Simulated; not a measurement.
# K2GeP2: one candidate structure, part 4 of 4

Where does K2GeP2 go from the start given, Tb2InGe2 type (P4/mbm, No. 127)?

DFT PBE, scalar-relativistic, plane waves, PAW. The steps go on from the part before.

### Step 5. Relaxing cell and atoms

input.yaml reads:

```yaml
crystal:
  lattice:
    - [6.9476436419, 0.0, 0.0]
    - [0.0, 6.9476436419, 0.0]
    - [0.0, 0.0, 5.227260153]
  atoms:
    - { symbol: K, position: [0.183434973, 0.683434973, 0.5] }
    - { symbol: K, position: [0.316565027, 0.183434973, 0.5] }
    - { symbol: K, position: [0.816565027, 0.316565027, 0.5] }
    - { symbol: K, position: [0.683434973, 0.816565027, 0.5] }
    - { symbol: Ge, position: [0.0, 0.0, 0.0] }
    - { symbol: Ge, position: [0.5, 0.5, 0.0] }
    - { symbol: P, position: [0.3895668414, 0.8895668414, 0.0] }
    - { symbol: P, position: [0.1104331586, 0.3895668414, 0.0] }
    - { symbol: P, position: [0.6104331586, 0.1104331586, 0.0] }
    - { symbol: P, position: [0.8895668414, 0.6104331586, 0.0] }
basis:
  ecutwfc: 420
kpoints:
  mp_grid: { grid: [6, 6, 8] }
hamiltonian:
  xc: pbe
scf:
  occupations: { method: gaussian, width: 0.1 }
output:
  forces: true
  stress: true
  eigenvalues: true
relax:
  adjacent_minimum: "off"
  f_tol: 0.01
  max_steps: 80
  cell: { stress_tol: 0.05 }
```

Started as:

```
$ dft run input.yaml --threads 1 --pin off --max-ram 2560MiB --backend cpu --events-out ev --progress --plain --runs-dir out
```

The log of the run:

```text
Warning: RAYON_NUM_THREADS=1 ignored (pool sized by the plan → 1); use --threads N
Engine: dft, aarch64-unknown-linux-gnu
Pseudopotentials: kind: paw
Pseudopotential: K, paw, valence charge 9, recommended cutoff 420 eV (normal), K.paw
Pseudopotential: Ge, paw, valence charge 14, recommended cutoff 420 eV (normal), Ge.paw
Pseudopotential: P, paw, valence charge 5, recommended cutoff 420 eV (normal), P.paw
Functional definition: PBE
  parameter kappa = 0.804
  parameter beta = 0.06672455060314922
  exchange = pbe_x(kappa = kappa, mu = beta*pi^2/3)
  correlation = pbe_c(beta = beta)
Crystal: 10 atoms, lattice volume = 252.319 Å³
Basis set: ecut = 420 eV, 4949 PW (Γ), exchange–correlation on 96×96×72 points (8 copies of the dense FFT grid, shifted against one another)
Bands: 52, of which v1, the nominal top of the filled ones, is band 42 counted from 1 (41 counted from 0)
Symmetry: 16 space group operations
Space group: P4/mbm (ITA 127), of the structure as read, at distance tolerance 6.3e-5 Å
k-points: 50 of 288
Non-local potential: K, projectors of the file, l = 0: 3, l = 1: 2, l = 2: 2
Non-local potential: Ge, projectors of the file, l = 0: 2, l = 1: 2, l = 2: 3, l = 3: 1
Non-local potential: P, projectors of the file, l = 0: 2, l = 1: 2, l = 2: 2
PAW form: soft (Blöchl's): semilocal exchange-correlation on the pseudo side does not see the compensation charge
PAW one-centre angular grid: K, 110 points (default); XC on 64 Gauss nodes
PAW one-centre angular grid: Ge, 590 points (default); XC on 64 Gauss nodes
PAW one-centre angular grid: P, 110 points (default); XC on 64 Gauss nodes
Initial density: superposition of atomic densities (neutral atoms: chi_scale 0, normalization atom), corrected by the library's trained network
Initial wavefunctions: pseudopotential atomic-orbital guess
Functional: x = pbe(κ = 0.804, μ = 0.2195149727645171), c = pbe(β = 0.06672455060314922)
SCF iter   1: F=—  HF=-17765.614374 eV  |F-HF|=—  |Δ(HF+E_count)|=         —  Δρ=3.42e-3  dr2=5.94e-2  ethr=1.77e-3  ⟨swp⟩=12.1  Hψ=13037  notcnv=0  defer=13
preconditioner: auto → Kerker (q_TF=auto, 2.271 Å⁻¹)  [metal: Δε(μ)=0.060 eV  Ē_g=11.532 eV  σ=0.100 eV  W_gap=0.30  n_scr=46 (ndim 8)  ℏωp=17.5 eV  f_vac=0.000  D(μ)=5.13/eV (n_scr^D=30)]
SCF iter   2: F=—  HF=-17765.600199 eV  |F-HF|=—  |Δ(HF+E_count)|=   1.42e-2  Δρ=1.93e-3  dr2=2.40e-2  ethr=7.07e-5  ⟨swp⟩=2.0  Hψ=3382  notcnv=0  defer=21
SCF iter   3: F=—  HF=-17765.594445 eV  |F-HF|=—  |Δ(HF+E_count)|=   5.75e-3  Δρ=4.98e-4  dr2=1.53e-3  ethr=2.86e-5  ⟨swp⟩=2.0  Hψ=3154  notcnv=0  defer=21
SCF iter   4: F=—  HF=-17765.594165 eV  |F-HF|=—  |Δ(HF+E_count)|=   2.80e-4  Δρ=2.70e-4  dr2=4.51e-4  ethr=1.82e-6  ⟨swp⟩=2.0  Hψ=4366  notcnv=0  defer=21
SCF iter   5: F=—  HF=-17765.594032 eV  |F-HF|=—  |Δ(HF+E_count)|=   1.33e-4  Δρ=1.22e-4  dr2=9.33e-5  ethr=5.37e-7  ⟨swp⟩=2.0  Hψ=4343  notcnv=0  defer=21
SCF iter   6: F=—  HF=-17765.594246 eV  |F-HF|=—  |Δ(HF+E_count)|=   2.14e-4  Δρ=4.27e-5  dr2=5.86e-6  ethr=1.11e-7  ⟨swp⟩=2.2  Hψ=3536  notcnv=0  defer=24
SCF iter   7: F=—  HF=-17765.594250 eV  |F-HF|=—  |Δ(HF+E_count)|=   3.73e-6  Δρ=9.57e-6  dr2=3.29e-7  ethr=6.97e-9  ⟨swp⟩=2.3  Hψ=4128  notcnv=0  defer=24
SCF iter   8: F=-17765.594250 eV  HF=-17765.594250 eV  |F-HF|=1.61e-8  |Δ(HF+E_count)|=   2.19e-7  Δρ=2.69e-6  dr2=2.90e-8  ethr=1.19e-10  ⟨swp⟩=14.2  Hψ=12961  notcnv=0
SCF 1 converged in 8 iterations: F = -17765.594250 eV  dr2 = 2.90e-8
relax step   1: F+E_penalty+E_count = -17765.59425011 eV  Δ(F+E_penalty+E_count) = +0.000e0 eV  max|allowed force component| = 1.942e-2 eV/Å  Δτ_max = 0.0000 Å  P = +0.221 GPa  Ω = 252.319 Å³  (8 SCF iters, dr2 threshold 1.00e-7 eV, accepted)
Crystal: 10 atoms, lattice volume = 253.441 Å³
Basis set: ecut = 420 eV, 4957 PW (Γ), exchange–correlation on 96×96×72 points (8 copies of the dense FFT grid, shifted against one another)
Initial density: handed on by an earlier stage of this run
Initial wavefunctions: those handed on with the density
iter 1 solved again at ethr=6.37e-7 eV; its pass at ethr=3.10e-3 eV (dr2=5.35e-4 eV) is discarded
SCF iter   1: F=—  HF=-17765.596923 eV  |F-HF|=—  |Δ(HF+E_count)|=         —  Δρ=3.48e-4  dr2=4.07e-4  ethr=6.37e-7  ⟨swp⟩=3.0  Hψ=12775  notcnv=0
preconditioner: auto → Kerker (q_TF=auto, 2.270 Å⁻¹)  [metal: Δε(μ)=0.039 eV  Ē_g=11.518 eV  σ=0.100 eV  W_gap=0.21  n_scr=46 (ndim 8)  ℏωp=17.5 eV  f_vac=0.000  D(μ)=6.05/eV (n_scr^D=38)]
SCF iter   2: F=—  HF=-17765.596843 eV  |F-HF|=—  |Δ(HF+E_count)|=   7.99e-5  Δρ=1.89e-4  dr2=1.39e-4  ethr=4.85e-7  ⟨swp⟩=1.9  Hψ=3553  notcnv=0
SCF iter   3: F=—  HF=-17765.597018 eV  |F-HF|=—  |Δ(HF+E_count)|=   1.75e-4  Δρ=4.06e-5  dr2=8.98e-6  ethr=1.65e-7  ⟨swp⟩=2.0  Hψ=4011  notcnv=0
SCF iter   4: F=—  HF=-17765.597017 eV  |F-HF|=—  |Δ(HF+E_count)|=   9.27e-7  Δρ=2.14e-5  dr2=1.97e-6  ethr=1.07e-8  ⟨swp⟩=2.1  Hψ=4558  notcnv=0
SCF iter   5: F=—  HF=-17765.597017 eV  |F-HF|=—  |Δ(HF+E_count)|=   4.35e-7  Δρ=9.83e-6  dr2=4.19e-7  ethr=2.35e-9  ⟨swp⟩=2.0  Hψ=4587  notcnv=0
SCF iter   6: F=-17765.597017 eV  HF=-17765.597017 eV  |F-HF|=1.51e-8  |Δ(HF+E_count)|=   1.31e-7  Δρ=2.64e-6  dr2=3.29e-8  ethr=3.95e-10  ⟨swp⟩=8.6  Hψ=10314  notcnv=0
SCF 2 converged in 6 iterations: F = -17765.597017 eV  dr2 = 3.29e-8
relax step   2: F+E_penalty+E_count = -17765.59701669 eV  Δ(F+E_penalty+E_count) = -2.767e-3 eV  max|allowed force component| = 4.986e-3 eV/Å  Δτ_max = 0.0064 Å  P = +0.088 GPa  Ω = 253.441 Å³  energy of the carried Pulay correction = -8.196e-5 eV  (6 SCF iters, dr2 threshold 3.31e-7 eV, accepted)
Crystal: 10 atoms, lattice volume = 254.311 Å³
Basis set: ecut = 420 eV, 4965 PW (Γ), exchange–correlation on 96×96×72 points (8 copies of the dense FFT grid, shifted against one another)
iter 1 solved again at ethr=3.02e-7 eV; its pass at ethr=3.10e-3 eV (dr2=2.53e-4 eV) is discarded
SCF iter   1: F=—  HF=-17765.597270 eV  |F-HF|=—  |Δ(HF+E_count)|=         —  Δρ=2.34e-4  dr2=2.38e-4  ethr=3.02e-7  ⟨swp⟩=3.0  Hψ=12504  notcnv=0
preconditioner: auto → Kerker (q_TF=auto, 2.268 Å⁻¹)  [metal: Δε(μ)=0.015 eV  Ē_g=11.507 eV  σ=0.100 eV  W_gap=0.08  n_scr=46 (ndim 8)  ℏωp=17.4 eV  f_vac=0.000  D(μ)=5.97/eV (n_scr^D=38)]
SCF iter   2: F=—  HF=-17765.597223 eV  |F-HF|=—  |Δ(HF+E_count)|=   4.72e-5  Δρ=1.23e-4  dr2=7.71e-5  ethr=2.83e-7  ⟨swp⟩=1.4  Hψ=3088  notcnv=0
SCF iter   3: F=—  HF=-17765.597240 eV  |F-HF|=—  |Δ(HF+E_count)|=   1.69e-5  Δρ=3.41e-5  dr2=8.11e-6  ethr=9.18e-8  ⟨swp⟩=2.6  Hψ=4422  notcnv=0
SCF iter   4: F=—  HF=-17765.597404 eV  |F-HF|=—  |Δ(HF+E_count)|=   1.64e-4  Δρ=1.83e-5  dr2=1.83e-6  ethr=9.65e-9  ⟨swp⟩=2.0  Hψ=4503  notcnv=0
SCF iter   5: F=—  HF=-17765.597403 eV  |F-HF|=—  |Δ(HF+E_count)|=   3.54e-7  Δρ=8.52e-6  dr2=3.24e-7  ethr=2.18e-9  ⟨swp⟩=2.0  Hψ=4521  notcnv=0
SCF iter   6: F=-17765.597404 eV  HF=-17765.597403 eV  |F-HF|=1.72e-8  |Δ(HF+E_count)|=   8.77e-8  Δρ=2.48e-6  dr2=2.26e-8  ethr=4.45e-11  ⟨swp⟩=6.8  Hψ=12286  notcnv=0
SCF 3 converged in 6 iterations: F = -17765.597404 eV  dr2 = 2.26e-8
relax step   3: F+E_penalty+E_count = -17765.59740350 eV  Δ(F+E_penalty+E_count) = -3.868e-4 eV  max|allowed force component| = 6.022e-3 eV/Å  Δτ_max = 0.0044 Å  P = -0.006 GPa  Ω = 254.311 Å³  energy of the carried Pulay correction = -1.452e-4 eV  (6 SCF iters, dr2 threshold 3.74e-8 eV, accepted)
Initial wavefunctions: pseudopotential atomic-orbital guess (no wavefunctions were taken with the density)
iter 1 solved again at ethr=9.55e-8 eV; its pass at ethr=3.10e-3 eV (dr2=8.03e-5 eV) is discarded
SCF iter   1: F=—  HF=-17765.596655 eV  |F-HF|=—  |Δ(HF+E_count)|=         —  Δρ=1.22e-4  dr2=8.32e-7  ethr=9.55e-8  ⟨swp⟩=4.9  Hψ=20734  notcnv=0
preconditioner: auto → Kerker (q_TF=auto, 2.268 Å⁻¹)  [metal: Δε(μ)=0.013 eV  Ē_g=11.508 eV  σ=0.100 eV  W_gap=0.07  n_scr=46 (ndim 8)  ℏωp=17.4 eV  f_vac=0.000  D(μ)=6.02/eV (n_scr^D=38)]
SCF iter   2: F=—  HF=-17765.597367 eV  |F-HF|=—  |Δ(HF+E_count)|=   7.12e-4  Δρ=6.16e-5  dr2=2.21e-7  ethr=9.91e-10  ⟨swp⟩=2.9  Hψ=4847  notcnv=0
SCF iter   3: F=—  HF=-17765.597548 eV  |F-HF|=—  |Δ(HF+E_count)|=   1.81e-4  Δρ=2.73e-6  dr2=6.29e-9  ethr=2.63e-10  ⟨swp⟩=2.0  Hψ=4016  notcnv=0
SCF iter   4: F=—  HF=-17765.597548 eV  |F-HF|=—  |Δ(HF+E_count)|=   2.78e-7  Δρ=6.48e-7  dr2=2.19e-9  ethr=7.48e-12  ⟨swp⟩=2.0  Hψ=4530  notcnv=0
SCF iter   5: F=—  HF=-17765.597548 eV  |F-HF|=—  |Δ(HF+E_count)|=   3.84e-9  Δρ=3.34e-7  dr2=8.42e-10  ethr=2.61e-12  ⟨swp⟩=3.0  Hψ=4709  notcnv=0
SCF iter   6: F=-17765.597548 eV  HF=-17765.597548 eV  |F-HF|=9.46e-11  |Δ(HF+E_count)|=  4.87e-10  Δρ=1.37e-7  dr2=5.83e-11  ethr=1.00e-12  ⟨swp⟩=8.4  Hψ=12296  notcnv=0
SCF 4 converged in 6 iterations: F = -17765.597548 eV  dr2 = 5.83e-11
relax step   4: F+E_penalty+E_count = -17765.59754833 eV  Δ(F+E_penalty+E_count) = -1.448e-4 eV  max|allowed force component| = 6.025e-3 eV/Å  Δτ_max = 0.0000 Å  P = -0.005 GPa  Ω = 254.311 Å³  stress off target by 6.98e-3 GPa  SCF on the basis re-selected at this cell (its energy is not comparable with the rows above)  (6 SCF iters)
basis re-selected at this cell: Δ(F+E_penalty+E_count) = -1.448e-4 eV, ΔP = +0.001 GPa vs the last step (what re-selecting the basis moved, of the pressure what is left beyond the Pulay correction that the steps carried, after the strain that the cell walked since its last selection, with what the two solves' SCF thresholds leave and, on support functions, any second-order correction that the steps lacked; it is no measure of the basis error at this ecutwfc). This SCF's stress stands 6.98e-3 GPa from its target on what of the cell is left free (relax.cell.stress_tol is 5.00e-2 GPa) and its largest allowed force component is 6.02e-3 eV/Å (relax.f_tol is 1.00e-2 eV/Å): within both
SCF converged after 6 iterations
Free energy (F): -17765.597548 eV
Harris-Foulkes:  -17765.597548 eV  (|F-HF|=9.46e-11)
Internal energy: -17765.567450 eV  (E = F + TS)
E sigma→0 (E₀):  -17765.582499 eV
Entropy (-TS):   -0.030098 eV (-3.010 meV/atom)
Fermi energy:    6.395195 eV
--- Per-component energies (eV) ---
  E_band       = -695.040582
  E_kinetic    = 1513.899820
  E_local      = -7684.069873  (includes V_loc(G=0)·N_el)
  E_nonlocal   = 1015.124364
  E_hartree    = 3122.519018
  E_xc         = -935.688067
  E_vxc        = -1028.780667  (∫ρ·V_xc dr)
  E_paw        = -9436.076710  (= ΣΔE_a)
  E_vpaw       = -756.253138  (= ΣTr[D̂ρ^β])
  E_aug_tail   = 0.000674  (compensation charges beyond the density's cutoff)
  E_ewald      = -5361.276676
  E_smearing   = -0.030098  (= −TS)
  E_closure    = 0.000000  (closes the sum)
  Σ components = -17765.597548   (vs F -17765.597548, Δ=0.00e0)
--- Forces (eV/Å), atoms counted from 1 ---
  atom   1  K      0.00029984     0.00029984    -0.00000000
  atom   2  K     -0.00029984     0.00029984    -0.00000000
  atom   3  K     -0.00029984    -0.00029984     0.00000000
  atom   4  K      0.00029984    -0.00029984     0.00000000
  atom   5  Ge    -0.00000000     0.00000000     0.00000000
  atom   6  Ge    -0.00000000     0.00000000     0.00000000
  atom   7  P      0.00602459     0.00602459    -0.00000000
  atom   8  P     -0.00602459     0.00602459    -0.00000000
  atom   9  P     -0.00602459    -0.00602459     0.00000000
  atom  10  P      0.00602459    -0.00602459     0.00000000
  max |Σ_I F_I| component: 2.52e-17 eV/Å
--- Stress (GPa, compression-positive) ---
       -0.006985       0.000000       0.000000
        0.000000      -0.006985       0.000000
        0.000000       0.000000      -0.001092
  P = ⅓ Tr σ = -0.0050 GPa (-0.050 kbar)
--- Band table (eV; the first three rows and the last of 50) ---
  k-point 0: bands = ["-24.4554", "-24.4002", "-24.4002", "-24.3805", "-18.0473", "-18.0461", "-18.0446", "-18.0442", "-18.0013", "-18.0013", "-18.0012", "-18.0012", "-17.9881", "-17.9876", "-8.3912", "-8.2046", "-8.1590", "-8.1590", "-7.9486", "-7.9289", "-7.8372", "-7.8372", "-7.8080", "-7.7816", "-7.7755", "-7.7755", "-5.6862", "-4.9003", "-1.8422", "-1.8422", "-1.5855", "-1.0559", "2.5231", "2.5231", "3.1427", "3.5576", "3.6649", "4.9581", "5.9837", "6.0250", "6.0250", "6.7648", "7.1567", "7.2642", "7.8893", "7.8893", "8.5463", "9.2288", "9.2288", "10.0191", "10.0191", "10.0429"]
  k-point 1: bands = ["-24.4552", "-24.4002", "-24.4002", "-24.3805", "-18.0473", "-18.0461", "-18.0446", "-18.0442", "-18.0013", "-18.0013", "-18.0012", "-18.0012", "-17.9881", "-17.9876", "-8.3839", "-8.2025", "-8.1572", "-8.1572", "-7.9823", "-7.9258", "-7.8430", "-7.8430", "-7.8142", "-7.7814", "-7.7753", "-7.7753", "-5.6294", "-4.9136", "-1.8353", "-1.8353", "-1.5943", "-1.0480", "2.5419", "2.5419", "3.1546", "3.3527", "3.7073", "4.9628", "5.9224", "5.9728", "5.9728", "6.7752", "6.8188", "7.7631", "7.9043", "7.9043", "8.5818", "9.2077", "9.2077", "10.0329", "10.0329", "10.2659"]
  k-point 2: bands = ["-24.4550", "-24.4000", "-24.4000", "-24.3803", "-18.0474", "-18.0461", "-18.0447", "-18.0442", "-18.0013", "-18.0013", "-18.0012", "-18.0012", "-17.9880", "-17.9875", "-8.3658", "-8.1974", "-8.1528", "-8.1528", "-8.0543", "-7.9225", "-7.8571", "-7.8571", "-7.8295", "-7.7811", "-7.7747", "-7.7747", "-5.4955", "-4.9458", "-1.8194", "-1.8194", "-1.6156", "-1.0275", "2.5928", "2.5928", "2.9312", "3.1977", "3.7944", "4.9706", "5.7931", "5.8405", "5.8405", "6.4379", "6.8007", "7.9340", "7.9340", "8.5937", "8.6182", "9.1611", "9.1611", "10.0684", "10.0684", "10.4710"]
  k-point 49: bands = ["-24.4170", "-24.4170", "-24.4003", "-24.4003", "-18.0467", "-18.0467", "-18.0444", "-18.0444", "-18.0013", "-18.0013", "-18.0013", "-18.0013", "-17.9877", "-17.9877", "-8.1331", "-8.1331", "-8.0995", "-8.0995", "-7.9836", "-7.9836", "-7.9700", "-7.9700", "-7.8894", "-7.8894", "-7.8460", "-7.8460", "-5.0805", "-5.0805", "-2.8462", "-2.8462", "0.3734", "0.3734", "2.6204", "2.6204", "3.3426", "3.3426", "3.9770", "3.9770", "4.5273", "4.5273", "4.8688", "4.8688", "6.8513", "6.8513", "9.0980", "9.0980", "9.6757", "9.6757", "10.5705", "10.5705", "11.2957", "11.2957"]
--- Relaxed structure (3 steps of the walk, 3 accepted, 1 SCFs on fresh bases) ---
  F+E_penalty+E_count = -17765.59754833 eV   max|allowed force component| = 6.025e-3 eV/Å   (the final SCF, on the basis selected at the relaxed cell)
  cell:  # Å, volume = 254.3106 Å³
    - [6.984343897273919, 2.448386848102514e-34, 2.845422553200219e-34]
    - [2.448386848102514e-34, 6.984343897273919, 1.323452350325683e-35]
    - [3.5348683418407265e-34, 9.957375610818948e-36, 5.213305524738985]
  atoms:
    - { symbol: K, position: [0.1845274558255516, 0.6845274558255516, 0.5] }
    - { symbol: K, position: [0.3154725441744484, 0.1845274558255516, 0.5] }
    - { symbol: K, position: [0.8154725441744484, 0.3154725441744484, 0.5] }
    - { symbol: K, position: [0.6845274558255516, 0.8154725441744484, 0.5] }
    - { symbol: Ge, position: [2.808957987862748e-20, 1.0741740537025598e-34, 1.2190171505583866e-34] }
    - { symbol: Ge, position: [0.5, 0.5, -9.6427566809223e-36] }
    - { symbol: P, position: [0.39002382856800977, 0.8900238285680098, -4.533534857448547e-36] }
    - { symbol: P, position: [0.10997617143199027, 0.39002382856800977, -4.828574427536467e-35] }
    - { symbol: P, position: [0.6099761714319903, 0.10997617143199027, 2.770493523996334e-35] }
    - { symbol: P, position: [0.8900238285680098, 0.6099761714319903, -5.979948359586892e-35] }
```

It took 3.6 min on 1 thread of Arm Neoverse V1, shared host; peak memory 0.75 GiB.

The steps of the relaxation:

```csv
step,E - E(step 1) (eV/cell),largest force component (eV/Å),pressure (GPa),volume (Å³)
1,0.0000,0.0194,0.22,252.32
2,-0.0028,0.0050,0.09,253.44
3,-0.0032,0.0060,-0.01,254.31
4,-0.0033,0.0060,-0.01,254.31
```

Step 1 is the start. Step 4 repeats the geometry before it on a plane-wave basis chosen anew for that cell, so its energy need not be comparable with the rows above.

|  | before | after | change |
| --- | --- | --- | --- |
| a (Å) | 6.948 | 6.984 | +0.5 % |
| b (Å) | 6.948 | 6.984 | +0.5 % |
| c (Å) | 5.227 | 5.213 | -0.3 % |
| volume (Å³/atom) | 25.23 | 25.43 | +0.8 % |
| shortest distance (Å) | 2.170 | 2.173 | +0.1 % |
| space group (0.01 Å) | P4/mbm | P4/mbm | same |

Forces and stress were held to the start's 16 operations: a distortion of lower symmetry was not tested.

### Step 6. Changed: occupations.method fermi_dirac, n_extra_bands 4

input.yaml reads:

```yaml
crystal:
  lattice:
    - [6.9843438973, 0.0, 0.0]
    - [0.0, 6.9843438973, 0.0]
    - [0.0, 0.0, 5.2133055247]
  atoms:
    - { symbol: K, position: [0.1845274558, 0.6845274558, 0.5] }
    - { symbol: K, position: [0.3154725442, 0.1845274558, 0.5] }
    - { symbol: K, position: [0.8154725442, 0.3154725442, 0.5] }
    - { symbol: K, position: [0.6845274558, 0.8154725442, 0.5] }
    - { symbol: Ge, position: [0.0, 0.0, 0.0] }
    - { symbol: Ge, position: [0.5, 0.5, 0.0] }
    - { symbol: P, position: [0.3900238286, 0.8900238286, 0.0] }
    - { symbol: P, position: [0.1099761714, 0.3900238286, 0.0] }
    - { symbol: P, position: [0.6099761714, 0.1099761714, 0.0] }
    - { symbol: P, position: [0.8900238286, 0.6099761714, 0.0] }
basis:
  ecutwfc: 420
kpoints:
  mp_grid: { grid: [6, 6, 8] }
hamiltonian:
  xc: pbe
scf:
  occupations: { method: fermi_dirac, width: 0.1 }
  n_extra_bands: 4
output:
  forces: true
  eigenvalues: true
  stress: true
```

Started as:

```
$ dft run input.yaml --threads 1 --pin off --max-ram 2560MiB --backend cpu --events-out ev --progress --plain --runs-dir out
```

The log of the run (excerpt; [...] marks lines left out):

```text
Warning: RAYON_NUM_THREADS=1 ignored (pool sized by the plan → 1); use --threads N
scf.n_extra_bands = 4 over 42 filled bands (N_el = 84.0): the run solves 46 bands
[...]
Pseudopotentials: kind: paw
Pseudopotential: K, paw, valence charge 9, recommended cutoff 420 eV (normal), K.paw
Pseudopotential: Ge, paw, valence charge 14, recommended cutoff 420 eV (normal), Ge.paw
Pseudopotential: P, paw, valence charge 5, recommended cutoff 420 eV (normal), P.paw
[...]
  atom   5  Ge     0.00000000     0.00000000     0.00000000
  atom   6  Ge     0.00000000    -0.00000000     0.00000000
  atom   7  P      0.00769745     0.00769745     0.00000000
  atom   8  P     -0.00769745     0.00769745     0.00000000
[...]
--- Stress (GPa, compression-positive) ---
       -0.083482       0.000000       0.000000
        0.000000      -0.083482       0.000000
        0.000000       0.000000       0.064006
  P = ⅓ Tr σ = -0.0343 GPa (-0.343 kbar)
--- Band table (eV; the first three rows and the last of 50) ---
[...]
```

Wall time 43 s (1 thread of Arm Neoverse V1, shared host); peak memory 0.69 GiB.

```tsv
run	ending	energy change	pressure (GPa)	gap (eV)	force (eV/Å)	cycles	time
step 5	converged	0	0.0	0.00	0.01	-	3.6 min
variant	converged	-1.1 meV/atom (σ→0)	0.0	0.00	0.01	8	43 s
```

Changing the smearing and band count moves the energy by -1.1 meV/atom (σ→0 values).

### Step 7. Results

The summary covers parts 1 to 4. Changes of volume or cell count from the first structure of part 1.

Formation energies count from the elements, computed with the same settings in runs not shown here.

```
                          quantity                                                                      value
                              cell  a = 6.984 Å, b = 6.984 Å, c = 5.213 Å, α = 90.00°, β = 90.00°, γ = 90.00°
                       space group                                                           P4/mbm (No. 127)
                            volume                                                              25.43 Å³/atom
                   gap on the mesh                                                               none (metal)
formation energy from the elements                                                             -0.179 eV/atom
```

**Reading.** The space group stayed P4/mbm, and from the first guess the volume went from 24.72 to 25.43 Å³/atom. With -0.18 eV/atom it lies under the elements, which doesn't yet make it stable against other compounds of them.
